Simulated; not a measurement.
Here is an input file for CH7AlBN, SMILES NC[BH][AlH2]. Write the same calculation for the Python package.

```yaml
crystal:
  periodic: [false, false, false]
  atoms:
    - { symbol: "N", position_ang: [-0.5235, 1.8478, 0.6532] }
    - { symbol: C, position_ang: [-0.452, 0.7204, -0.2225] }
    - { symbol: B, position_ang: [0.2561, -0.4557, 0.5374] }
    - { symbol: Al, position_ang: [0.6934, -2.2548, -0.3959] }
    - { symbol: H, position_ang: [0.3772, 2.3177, 0.7308] }
    - { symbol: H, position_ang: [-1.1614, 2.6118, 0.1383] }
    - { symbol: H, position_ang: [-1.4329, 0.3743, -0.5145] }
    - { symbol: H, position_ang: [0.1649, 0.9989, -1.1445] }
    - { symbol: H, position_ang: [0.6591, -0.2946, 1.7077] }
    - { symbol: H, position_ang: [1.3628, -3.4465, 0.4076] }
    - { symbol: H, position_ang: [0.1217, -2.4762, -1.8771] }
basis:
  gaussian:
    orbitals: "6-31G*"
hamiltonian:
  xc: pbe0
relax:
  f_tol: 0.02
```

Script `ch7albn_opt.py`:
```python
# -*- coding: utf-8 -*-
import dft as az
from ase import Atoms
import numpy as np
import pandas as pd

atoms = Atoms(["N", "C", "B", "Al", "H", "H", "H", "H", "H", "H", "H"], positions=[
    (-0.5235, 1.8478, 0.6532),
    (-0.452, 0.7204, -0.2225),
    (0.2561, -0.4557, 0.5374),
    (0.6934, -2.2548, -0.3959),
    (0.3772, 2.3177, 0.7308),
    (-1.1614, 2.6118, 0.1383),
    (-1.4329, 0.3743, -0.5145),
    (0.1649, 0.9989, -1.1445),
    (0.6591, -0.2946, 1.7077),
    (1.3628, -3.4465, 0.4076),
    (0.1217, -2.4762, -1.8771),
])
system = az.Crystal.molecule_from_ase(atoms)

job = (
    system.calculation()
    .basis(gaussian="6-31G*")
    .functional("pbe0")
)
symbols = [site.symbol for site in system.cartesian_sites]
start = np.array([site.position_ang for site in system.cartesian_sites], dtype=float)
def progress(event):
    if event["event"] == "relax_step":
        row = event["data"]
        print(f"step {row['step']:3d}  E = {row['lagrangian_ev']:.6f} eV  max force {row['allowed_force_max_ev_ang']:.4f} eV/A")


rep = job.relax(force_tolerance=0.02).session().plan().execute(on_event=progress).report
end = np.array(rep["positions_ang"])

print(f"E = {rep['free_energy_ev']:.6f} eV = {rep['free_energy_ev'] / 27.211386246:.7f} Ha")
print("converged:", rep["converged"], " doubts:", rep["published_state_doubts"] or "none")

print("final positions (A) and the move of each atom")
for symbol, xyz, old in zip(symbols, end, start):
    print(f"{symbol:2s} {xyz[0]:10.5f} {xyz[1]:10.5f} {xyz[2]:10.5f}   {np.linalg.norm(xyz - old):7.4f}")

charges = rep["charge_distribution"]
table = pd.DataFrame({"atom": symbols, "mulliken": charges["mulliken_charges_e"], "lowdin": charges["lowdin_charges_e"]})
print(table.round(3).to_string())
print("dipole (e A):", np.round(charges["dipole_moment_e_ang"], 4) + 0.0)
```

Output of `python ch7albn_opt.py`:
```text
step   1  E = -9904.003680 eV  max force 3.6466 eV/A
step   2  E = -9904.465410 eV  max force 1.0631 eV/A
step   3  E = -9904.531479 eV  max force 0.3964 eV/A
step   4  E = -9904.546093 eV  max force 0.2333 eV/A
step   5  E = -9904.554004 eV  max force 0.3022 eV/A
step   6  E = -9904.556419 eV  max force 0.2086 eV/A
step   7  E = -9904.563867 eV  max force 0.0940 eV/A
step   8  E = -9904.579864 eV  max force 0.1709 eV/A
step   9  E = -9904.590975 eV  max force 0.1849 eV/A
step  10  E = -9904.612610 eV  max force 0.4240 eV/A
step  11  E = -9904.632743 eV  max force 0.3233 eV/A
step  12  E = -9904.626798 eV  max force 0.4950 eV/A
step  13  E = -9904.665506 eV  max force 0.4001 eV/A
step  14  E = -9904.696150 eV  max force 0.2808 eV/A
step  15  E = -9904.710837 eV  max force 0.2623 eV/A
step  16  E = -9904.670011 eV  max force 0.8999 eV/A
step  17  E = -9904.726011 eV  max force 0.1991 eV/A
step  18  E = -9904.728594 eV  max force 0.4568 eV/A
step  19  E = -9904.744517 eV  max force 0.3244 eV/A
step  20  E = -9904.750120 eV  max force 0.2368 eV/A
step  21  E = -9904.756923 eV  max force 0.2572 eV/A
step  22  E = -9904.772134 eV  max force 0.6202 eV/A
step  23  E = -9904.807865 eV  max force 1.2416 eV/A
step  24  E = -9904.891319 eV  max force 1.4923 eV/A
step  25  E = -9905.034418 eV  max force 1.1598 eV/A
step  26  E = -9905.214026 eV  max force 0.6135 eV/A
step  27  E = -9905.381469 eV  max force 0.4849 eV/A
step  28  E = -9905.492923 eV  max force 0.5507 eV/A
step  29  E = -9905.533944 eV  max force 0.4483 eV/A
step  30  E = -9905.503948 eV  max force 1.2883 eV/A
step  31  E = -9905.570120 eV  max force 0.1616 eV/A
step  32  E = -9905.585463 eV  max force 0.1780 eV/A
step  33  E = -9905.596501 eV  max force 0.1527 eV/A
step  34  E = -9905.600880 eV  max force 0.2634 eV/A
step  35  E = -9905.603957 eV  max force 0.1583 eV/A
step  36  E = -9905.604270 eV  max force 0.1090 eV/A
step  37  E = -9905.605825 eV  max force 0.0478 eV/A
step  38  E = -9905.604437 eV  max force 0.1622 eV/A
step  39  E = -9905.606421 eV  max force 0.0247 eV/A
step  40  E = -9905.606564 eV  max force 0.0265 eV/A
step  41  E = -9905.606794 eV  max force 0.0190 eV/A
E = -9905.606828 eV = -364.0243367 Ha
converged: True  doubts: none
final positions (A) and the move of each atom
N    -0.93759    1.65014    0.54340    0.4718
C    -0.24080    0.79525   -0.24166    0.2249
B     1.04100    0.12867    0.08884    1.0765
Al    0.18675   -1.75808   -0.25521    0.7233
H    -0.60509    1.83768    1.47727    1.3238
H    -1.91331    1.83984    0.37708    1.1038
H    -0.72069    0.65144   -1.21267    1.0351
H     1.56700   -0.46473   -0.87514    2.0447
H     1.69210    0.28787    1.08217    1.3408
H     0.72199   -3.01070    0.58051    0.7940
H    -0.72598   -2.01429   -1.54408    1.0212
   atom  mulliken  lowdin
0     N    -0.757  -0.282
1     C    -0.012  -0.046
2     B    -0.204  -0.536
3    Al     0.278   0.182
4     H     0.368   0.255
5     H     0.358   0.245
6     H     0.199   0.175
7     H    -0.031   0.109
8     H     0.007   0.072
9     H    -0.097  -0.083
10    H    -0.109  -0.091
dipole (e A): [-0.5666  0.4321  0.1762]
```

Reading the output:
- Total energies depend on the basis set; only differences at equal settings carry meaning.
- The end point is the stationary point reached from this start; no frequency run checks that it is a minimum, and the basis set is modest.
- The Löwdin charges here are taken after orthogonalising the functions within each atom; they differ from plain Löwdin charges, and their signs can be unphysical.
- The bonding changed during the relaxation, so the end is another isomer than the start names.
- Run time: 3.3 min on 1 thread of Intel(R) Xeon(R) Platinum 8259CL CPU @ 2.50GHz (Skylake/Cascade Lake) (shared host), peak memory 0.27 GiB.

(A comment or docstring line of the script was reworded after the run, the code is as it ran; lines on the test bed's own set-up are left out of the output.)
